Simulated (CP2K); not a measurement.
# GFN1-xTB run of C2H7ClSi2 (SMILES [SiH3]/C=C\[SiH2]Cl)

Aim: the energy difference between two shapes of C2H7ClSi2 at GFN1-xTB, from 2 runs. 

The results are computed with CP2K 2026.2.

4 further runs of the same task are left out: 4 set aside as unsound or not needed.

**1. The system as given**

C2H7ClSi2: 12 atoms, total charge 0, spin state singlet. As SMILES, `[SiH3]/C=C\[SiH2]Cl`. The shape is that of a GFN2-xTB optimisation. This is one conformer, not always the lowest.

Bond lengths: Si1–C2 1.886 Å, C2–C3 1.333 Å, C3–Si4 1.883 Å, Si4–Cl5 2.022 Å, Si1–H6 1.466 Å, Si1–H7 1.463 Å, Si1–H8 1.466 Å, C2–H9 1.087 Å, C3–H10 1.087 Å, Si4–H11 1.461 Å, Si4–H12 1.463 Å. Some angles: Si1–C2–C3 126.9°, C2–C3–Si4 127.1°, C3–Si4–Cl5 109.6°, Si1–C2–H9 115.6°, C3–C2–H9 117.5°, C2–Si1–H6 107.3°, C2–Si1–H7 110.3°, C2–Si1–H8 109.6°, C2–C3–H10 117.9°, Si4–C3–H10 115.0°.

**2. Energy and gradient at GFN1-xTB**

Input file calc.inp:

```
&FORCE_EVAL
  METHOD Quickstep
  &DFT
    &QS
      METHOD XTB
      EPS_DEFAULT 1.0E-10
      &XTB
        GFN_TYPE 1
        CHECK_ATOMIC_CHARGES F
      &END XTB
    &END QS
    &POISSON
      PERIODIC NONE
      POISSON_SOLVER ANALYTIC
    &END POISSON
    &SCF
      SCF_GUESS ATOMIC
      EPS_SCF 1.0E-06
      MAX_SCF 40
      &OT
        MINIMIZER DIIS
        PRECONDITIONER FULL_SINGLE_INVERSE
      &END OT
      &OUTER_SCF
        EPS_SCF 1.0E-06
        MAX_SCF 5
      &END OUTER_SCF
    &END SCF
    &PRINT
      &MOMENTS
        PERIODIC F
        REFERENCE COM
        MAX_MOMENT 1
      &END MOMENTS
      &MO_CUBES
        NLUMO 1
        NHOMO -1
        WRITE_CUBE F
      &END MO_CUBES
      &HIRSHFELD OFF
      &END HIRSHFELD
    &END PRINT
  &END DFT
  &SUBSYS
    &CELL
      ABC 16.3 15.8 17
      PERIODIC NONE
    &END CELL
    &COORD
      Si    -1.239360     0.938470     1.015830
      C      0.608680     0.569440     0.932620
      C      1.228270    -0.220660     0.056080
      Si     0.441830    -1.194750    -1.350290
      Cl    -0.205450     0.079250    -2.780460
      H     -1.460820     1.791620     2.187020
      H     -1.673350     1.637480    -0.193580
      H     -1.984000    -0.314460     1.172060
      H      1.220930     1.069150     1.678830
      H      2.307180    -0.326840     0.141010
      H     -0.706880    -1.979060    -0.903380
      H      1.462970    -2.049630    -1.955750
    &END COORD
    &TOPOLOGY
      &CENTER_COORDINATES
      &END CENTER_COORDINATES
    &END TOPOLOGY
  &END SUBSYS
  &PRINT
    &FORCES ON
    &END FORCES
  &END PRINT
&END FORCE_EVAL

&GLOBAL
  PROJECT calc
  RUN_TYPE ENERGY_FORCE
  PRINT_LEVEL MEDIUM
&END GLOBAL
```

On the command line:

```
$ OMP_NUM_THREADS=1 cp2k.psmp calc.inp > calc.out
```

The program printed:

```text
CP2K| version string:                                       CP2K version 2026.2
[...]
 GLOBAL| Method name                                                        CP2K
[...]
 GLOBAL| Run type                                                   ENERGY_FORCE
[...]
                             - Atoms:                                         12
[...]
                             - Spherical basis functions:                     49
[...]
 Number of electrons:                                                         30
[...]
     1 OT DIIS     0.80E-01    0.0     0.02150062       -15.9923657837 -1.60E+01
[...]
    10 OT DIIS     0.80E-01    0.0     0.00000069       -16.0054074769 -2.59E-10
  *** SCF run converged in    10 steps ***
[...]
 TB_DIPOLE| Moment [Debye]          0.56189713      -0.36480543       0.08716599
 TB_DIPOLE| Derivative [a.u.]       0.00000000       0.00000000       0.00000000
[...]
 ENERGY| Total FORCE_EVAL ( QS ) energy [hartree]            -16.005407476983912
 FORCES| Atomic forces [hartree/bohr]
 FORCES|   Atom     x               y               z               |f|
 FORCES|      1  2.50020517E-04 -7.68719513E-04  1.45308423E-03   1.66279696E-03
 FORCES|      2 -1.96779800E-02  1.53020903E-02  1.47695271E-02   2.89743990E-02
 FORCES|      3  7.93447720E-03 -1.81088162E-02 -1.76809894E-02   2.65236222E-02
 FORCES|      4 -4.02437879E-03  3.42564521E-05 -1.08534231E-02   1.15755601E-02
 FORCES|      5  1.35463577E-03 -3.51801227E-03  2.98574318E-03   4.80896151E-03
 FORCES|      6 -6.75022933E-04 -2.47695763E-03 -3.78962462E-03   4.57736058E-03
 FORCES|      7 -1.70778073E-04 -1.99558271E-03  3.76981409E-03   4.26884221E-03
 FORCES|      8  6.97719947E-04  4.62659314E-03 -1.00833797E-03   4.78632664E-03
 FORCES|      9  6.78311356E-03  2.76152391E-03  4.16157393E-03   8.42349936E-03
 FORCES|     10  7.10796507E-03  1.72748551E-03  3.31450183E-03   8.03077182E-03
 FORCES|     11  3.56250246E-03  1.21137057E-03 -2.19449206E-04   3.76921748E-03
 FORCES|     12 -3.14227472E-03  1.20476840E-03  3.09757994E-03   4.57387787E-03
 FORCES| Sum     2.32452946E-16  2.49366500E-17  2.87964097E-16
[...]
```

Wall time 1.3 s (1 thread of Intel Xeon Platinum 8488C (Sapphire Rapids), shared host); peak memory 0.2 GiB.

**3. The distorted shape**

Input file calc.inp:

```
&GLOBAL
    PROJECT calc
    RUN_TYPE ENERGY_FORCE
    PRINT_LEVEL MEDIUM
&END
&FORCE_EVAL
    METHOD Quickstep
    &DFT
        &QS
            METHOD XTB
            EPS_DEFAULT 1.0E-10
            &XTB
                GFN_TYPE 1
                CHECK_ATOMIC_CHARGES F
            &END
        &END
        &POISSON
            PERIODIC NONE
            POISSON_SOLVER ANALYTIC
        &END
        &SCF
            SCF_GUESS ATOMIC
            EPS_SCF 1.0E-06
            MAX_SCF 40
            &OT
                MINIMIZER DIIS
                PRECONDITIONER FULL_SINGLE_INVERSE
            &END
            &OUTER_SCF
                EPS_SCF 1.0E-06
                MAX_SCF 5
            &END
        &END
        &PRINT
            &MOMENTS
                PERIODIC F
                REFERENCE COM
                MAX_MOMENT 1
            &END
            &MO_CUBES
                NLUMO 1
                NHOMO -1
                WRITE_CUBE F
            &END
            &HIRSHFELD OFF
            &END
        &END
    &END
    &SUBSYS
        &CELL
            ABC 16.2 16 16.9
            PERIODIC NONE
        &END
        &COORD
            Si    -1.197910     0.866213     1.125110
            C      0.670825     0.645636     1.011486
            C      1.269726    -0.110126    -0.018981
            Si     0.392148    -1.173269    -1.332752
            Cl    -0.239246     0.141850    -2.875474
            H     -1.491695     1.849580     2.038503
            H     -1.544078     1.616732    -0.190356
            H     -1.959571    -0.288657     1.146800
            H      1.207188     1.048233     1.614157
            H      2.270793    -0.345196     0.094667
            H     -0.669827    -1.997146    -0.892974
            H      1.469271    -2.113505    -1.866668
        &END
        &TOPOLOGY
            &CENTER_COORDINATES
            &END
        &END
    &END
    &PRINT
        &FORCES ON
        &END
    &END
&END
```

On the command line:

```
$ OMP_NUM_THREADS=1 cp2k.psmp calc.inp > calc.out
```

The program printed:

```text
CP2K| version string:                                       CP2K version 2026.2
[...]
 GLOBAL| Method name                                                        CP2K
[...]
 GLOBAL| Run type                                                   ENERGY_FORCE
[...]
                             - Atoms:                                         12
[...]
                             - Spherical basis functions:                     49
[...]
 Number of electrons:                                                         30
[...]
     1 OT DIIS     0.80E-01    0.0     0.02426307       -15.9335051758 -1.59E+01
[...]
    11 OT DIIS     0.80E-01    0.0     0.00000080       -15.9494453705 -1.84E-10
  *** SCF run converged in    11 steps ***
[...]
 TB_DIPOLE| Moment [Debye]          0.58557542      -0.83822505       1.00959299
 TB_DIPOLE| Derivative [a.u.]       0.00000000       0.00000000       0.00000000
[...]
 ENERGY| Total FORCE_EVAL ( QS ) energy [hartree]            -15.949445370612167
 FORCES| Atomic forces [hartree/bohr]
 FORCES|   Atom     x               y               z               |f|
 FORCES|      1  1.94473786E-02  2.26850177E-02 -5.52027195E-02   6.27706205E-02
 FORCES|      2 -1.21900437E-01 -1.17397140E-01 -1.74932561E-01   2.43399273E-01
 FORCES|      3 -6.51865130E-02  8.71960444E-03  2.62320680E-02   7.08056097E-02
 FORCES|      4  1.83580612E-02  2.21745618E-02 -3.59792083E-02   4.60785529E-02
 FORCES|      5  1.02768208E-02 -2.62009196E-02  2.63502967E-02   3.85543690E-02
 FORCES|      6 -8.12627683E-03  1.83044573E-02  2.87024622E-02   3.49988695E-02
 FORCES|      7  2.35196416E-03 -1.41047567E-02  1.73488931E-02   2.24824373E-02
 FORCES|      8 -1.31661606E-02 -2.21715299E-02  4.13334173E-03   2.61153027E-02
 FORCES|      9  1.38231979E-01  9.58708493E-02  1.50036734E-01   2.25411449E-01
 FORCES|     10  4.55606438E-02  1.63688281E-03  3.97691649E-03   4.57631677E-02
 FORCES|     11 -1.17890056E-02 -3.44004487E-03  4.64594690E-03   1.31300946E-02
 FORCES|     12 -1.40584543E-02  1.39230172E-02  4.68782974E-03   2.03338706E-02
 FORCES| Sum    -2.65412692E-16  2.94902991E-16 -1.37043155E-16
[...]
```

It took 1.1 s on 1 thread of Intel Xeon Platinum 8488C (Sapphire Rapids), shared host; peak memory 0.2 GiB.

**4. Outcome**

At GFN1-xTB:

| quantity | value |
| --- | --- |
| first shape: total energy | -16.00541 Eh |
| first shape: dipole moment (from atomic charges alone) | 0.68 D |
| first shape: HOMO energy | -11.52 eV |
| first shape: dispersion energy | -14.45 kJ/mol |
| first shape: largest force on an atom | 1.490 eV/Å |
| distorted shape: total energy | -15.94945 Eh |
| distorted shape: dipole moment (from atomic charges alone) | 1.44 D |
| distorted shape: HOMO energy | -11.64 eV |
| distorted shape: dispersion energy | -14.43 kJ/mol |
| distorted shape: largest force on an atom | 12.516 eV/Å |
| energy change with the atoms displaced | 1.523 eV |

What this shows: With the atoms displaced the energy rises by 1.52 eV (147 kJ/mol). The first shape isn't relaxed at this level, so the change isn't measured from a minimum. The largest force (first shape) is 1.49 eV/Å: the shape isn't a stationary point for this species at this level. The dipole (first shape) comes from point charges on the atoms alone, without atomic dipoles, so it is partial. The dipole (distorted shape) comes from point charges on the atoms alone, without atomic dipoles, so it is partial.
